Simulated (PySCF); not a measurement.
# RuH6O6−: ligand-field states, part 3 of 3

PySCF 2.14.0. Atoms count from 0. Earlier steps stand in the parts before.

## Step 8: Ligand-field states: state-averaged CASSCF (bond length × 1.09) in water

What the job is given:

```
{"job": {"kind": "lf", "basis": {"metal": "x2c-TZVPall", "ligand": "x2c-SVPall"}, "nevpt": true, "solvent": "water", "reuse": true}, "charge": -1, "metal": "Ru", "open_shell": "d3"}
Ru     0.000000     0.000000     0.000000
O      0.000000     0.000000     2.065500
H      0.800000     0.000000     2.605500
O      0.000000     0.000000    -2.065500
H     -0.800000     0.000000    -2.605500
O      2.065500     0.000000     0.000000
H      2.605500     0.800000     0.000000
O     -2.065500     0.000000     0.000000
H     -2.605500    -0.800000     0.000000
O      0.000000     2.065500     0.000000
H      0.000000     2.605500     0.800000
O     -0.000000    -2.065500     0.000000
H     -0.000000    -2.605500    -0.800000
```

Level: state-averaged CASSCF of the metal d shell, SC-NEVPT2 on the averaged canonical orbitals, state-interaction spin-orbit coupling.

Output:

```text
basis functions 177, electrons 99, active (3e, 5o)
start from the orbitals of the previous structure
stage 1: DIIS on the effective Fock matrix, level shift 0.30
cycle   1  E = -4979.3258286971  dE = -4.979e+03  max|g| = 4.141e+00
cycle   2  E = -4980.4029682953  dE = -1.077e+00  max|g| = 2.517e-01
cycle   3  E = -4980.4423448206  dE = -3.938e-02  max|g| = 4.955e-02
cycle   4  E = -4980.4376351628  dE =  4.710e-03  max|g| = 8.892e-02
cycle   5  E = -4980.4408358630  dE = -3.201e-03  max|g| = 6.775e-02
cycle   6  E = -4980.4459006974  dE = -5.065e-03  max|g| = 3.092e-02
cycle   7  E = -4980.4473038755  dE = -1.403e-03  max|g| = 8.215e-03
cycle   8  E = -4980.4474730366  dE = -1.692e-04  max|g| = 4.878e-03
cycle   9  E = -4980.4475400840  dE = -6.705e-05  max|g| = 4.965e-03
cycle  10  E = -4980.4475692718  dE = -2.919e-05  max|g| = 4.360e-03
cycle  11  E = -4980.4475634741  dE =  5.798e-06  max|g| = 5.341e-03
cycle  12  E = -4980.4475661442  dE = -2.670e-06  max|g| = 4.917e-03
cycle  13  E = -4980.4475789951  dE = -1.285e-05  max|g| = 4.536e-03
cycle  14  E = -4980.4475642995  dE =  1.470e-05  max|g| = 5.539e-03
cycle  15  E = -4980.4475367561  dE =  2.754e-05  max|g| = 6.540e-03
cycle  16  E = -4980.4474849054  dE =  5.185e-05  max|g| = 7.323e-03
cycle  17  E = -4980.4474108388  dE =  7.407e-05  max|g| = 9.033e-03
cycle  18  E = -4980.4472531451  dE =  1.577e-04  max|g| = 1.257e-02
cycle  19  E = -4980.4469088705  dE =  3.443e-04  max|g| = 1.821e-02
cycle  20  E = -4980.4462316876  dE =  6.772e-04  max|g| = 2.645e-02
cycle  21  E = -4980.4449466826  dE =  1.285e-03  max|g| = 3.812e-02
stage 2: quasi-Newton rotations from the point of smallest gradient
cycle  24  E = -4980.4475941522  dE = -2.488e-05  max|g| = 2.521e-03
cycle  25  E = -4980.4476169571  dE = -2.280e-05  max|g| = 1.224e-03
cycle  26  E = -4980.4476273052  dE = -1.035e-05  max|g| = 5.522e-04
cycle  27  E = -4980.4476283062  dE = -1.001e-06  max|g| = 1.711e-04
cycle  28  E = -4980.4476284634  dE = -1.572e-07  max|g| = 4.461e-05
cycle  29  E = -4980.4476284748  dE = -1.137e-08  max|g| = 2.299e-05
cycle  30  E = -4980.4476284765  dE = -1.691e-09  max|g| = 6.034e-06
converged average energy = -4980.4476284765

 mult deg   label        CASSCF/cm-1   NEVPT2/cm-1
   4   1   4Ag                 0.0           0.0
   2   2   2Eg             14648.2       11793.1
   2   2   2Eg             13017.3       11798.7
   2   1   2Ag             15231.0       12380.7
   2   1   2Ag             21665.0       18021.0
   2   2   2Eg             22497.5       18969.5
   4   2   4Eg             29056.8       31949.1
   4   1   4Ag             29563.2       32348.7
   4   1   4Ag             36554.9       36287.6
   4   2   4Eg             37085.0       36721.4
   2   2   2Eg             40120.7       40826.3
   2   1   2Ag             40028.7       41089.1
   2   1   2Ag             40517.4       41310.2
   2   1   2Ag             41655.7       42085.9
   2   2   2Eg             41895.1       42252.1
   2   2   2Eg             44266.3       43917.7
   2   1   2Ag             45965.2       44314.4
   2   2   2Eg             46332.2       44482.8
   2   2   2Eg             50462.4       47075.4
   2   1   2Ag             50664.1       47307.8
   2   1   2Ag             54454.2       48752.5
   2   2   2Eg             63702.5       56623.8
   4   2   4Eg             59961.5       63777.5
   4   1   4Ag             61816.1       65249.4
   2   2   2Eg             69246.2       71165.6
   2   2   2Eg             71294.7       71253.2
   2   1   2Ag             70917.4       71381.2
   2   1   2Ag             70119.4       71551.1
   2   1   2Ag             75605.6       73717.8
   2   2   2Eg             75643.2       73914.6
   2   2   2Eg             89453.0       80690.0
   2   1   2Ag             90827.6       81668.3
   2   2   2Eg            103049.0      101392.6

spin-orbit levels / cm-1
      0.00  x2  4Ag 0.99
     21.37  x2  4Ag 0.99
  11676.78  x2  2Eg 0.89 2Eg 0.10
  11714.31  x2  2Eg 0.79 2Eg 0.16
  11789.67  x2  2Eg 0.88 2Eg 0.09
  11813.44  x2  2Eg 0.74 2Eg 0.19 2Ag 0.06
  12364.56  x2  2Ag 0.90 2Eg 0.09
  18295.41  x2  2Ag 0.96
  19091.22  x2  2Eg 0.96
  19284.57  x2  2Eg 0.98
  31690.80  x2  4Eg 0.88 4Ag 0.11
  31849.55  x2  4Eg 0.94 4Ag 0.04
  32004.67  x2  4Eg 0.81 4Ag 0.16
  32286.58  x2  4Eg 0.94 4Ag 0.03
  32378.59  x2  4Ag 0.79 4Eg 0.16 4Ag 0.04
  32546.11  x2  4Ag 0.80 4Eg 0.18
  36342.57  x2  4Ag 0.78 4Eg 0.18
  36556.25  x2  4Ag 0.90 4Eg 0.05 4Ag 0.03
  36689.67  x2  4Eg 0.85 4Ag 0.13
  36838.29  x2  4Eg 0.91 4Ag 0.06
  36968.91  x2  4Eg 0.92 4Ag 0.05
  37087.00  x2  4Eg 0.97
  40732.07  x2  2Eg 0.91 2Ag 0.03
  40939.37  x2  2Eg 0.93
  41181.26  x2  2Ag 0.56 2Ag 0.26 2Eg 0.06
  41361.01  x2  2Ag 0.61 2Ag 0.28 2Ag 0.04
  41980.88  x2  2Ag 0.43 2Eg 0.43 2Ag 0.11
  42445.26  x2  2Ag 0.47 2Eg 0.45 2Ag 0.04
  42596.76  x2  2Eg 0.95
  44143.08  x2  2Eg 0.91 2Eg 0.04
```

It took 18 s on 1 thread of Arm Neoverse V2, shared host; peak memory 0.53 GiB.

Warnings kept with the result: strongly covalent, metal-shell active space is small for this complex.

From this job:

```csv
quantity,value
spin-orbit constant ζ,995 cm⁻¹
```

Powder susceptibility:

```csv
T (K),χT (cm³ K/mol),μ(eff)
2,1.158,3.04
20,1.664,3.65
100,1.776,3.77
300,1.785,3.78
```

## Step 9: The runs side by side

From the NEVPT2 states (cm⁻¹; the spread is that of the fitted one-electron ligand-field levels):

```csv
step,setting,ground state,next state,orbital spread,Racah B,ζ,"μ(eff), 300 K"
2,as given,4Ag,2Eg at 11291,40602,526,1028,3.80
4,bond length × 0.95,4Ag,2Eg at 10958,48484,502,1035,3.81
5,bond length × 0.98,4Ag,2Eg at 11171,43567,518,1032,3.80
6,bond length × 1.02,4Ag,2Eg at 11400,37924,532,1022,3.79
7,bond length × 1.05,4Ag,2Eg at 11559,34452,539,1012,3.79
8,bond length × 1.09,4Ag,2Eg at 11793,30827,546,995,3.78
```

## Step 10: Outcome

What follows sums up all 3 parts.

```
                                                         quantity       value
   spin-orbit constant ζ (step 2, state-averaged CASSCF in water)   1028 cm⁻¹
ground multiplicity, μ(eff) at 300 K (step 2, 6 donors at 1.90 Å)  4, 3.80 μB
ground multiplicity, μ(eff) at 300 K (step 4, 6 donors at 1.80 Å)  4, 3.81 μB
ground multiplicity, μ(eff) at 300 K (step 5, 6 donors at 1.86 Å)  4, 3.80 μB
ground multiplicity, μ(eff) at 300 K (step 6, 6 donors at 1.93 Å)  4, 3.79 μB
ground multiplicity, μ(eff) at 300 K (step 7, 6 donors at 1.99 Å)  4, 3.79 μB
ground multiplicity, μ(eff) at 300 K (step 8, 6 donors at 2.07 Å)  4, 3.78 μB
```

In words: In step 2, χT goes from 1.19 at 2 K to 1.80 cm³ K/mol at 300 K, as higher levels fill or mix in. Step 3 is set aside: its active space failed the test for the metal's shell. The spread of the ligand-field levels runs from 30827 cm⁻¹ (bond length × 1.09) to 48484 cm⁻¹ (bond length × 0.95); μ(eff) at 300 K: 3.78 to 3.81 μB. The bonding is strongly covalent, and an active space of the metal's shell alone is small for it, so these values are rough.
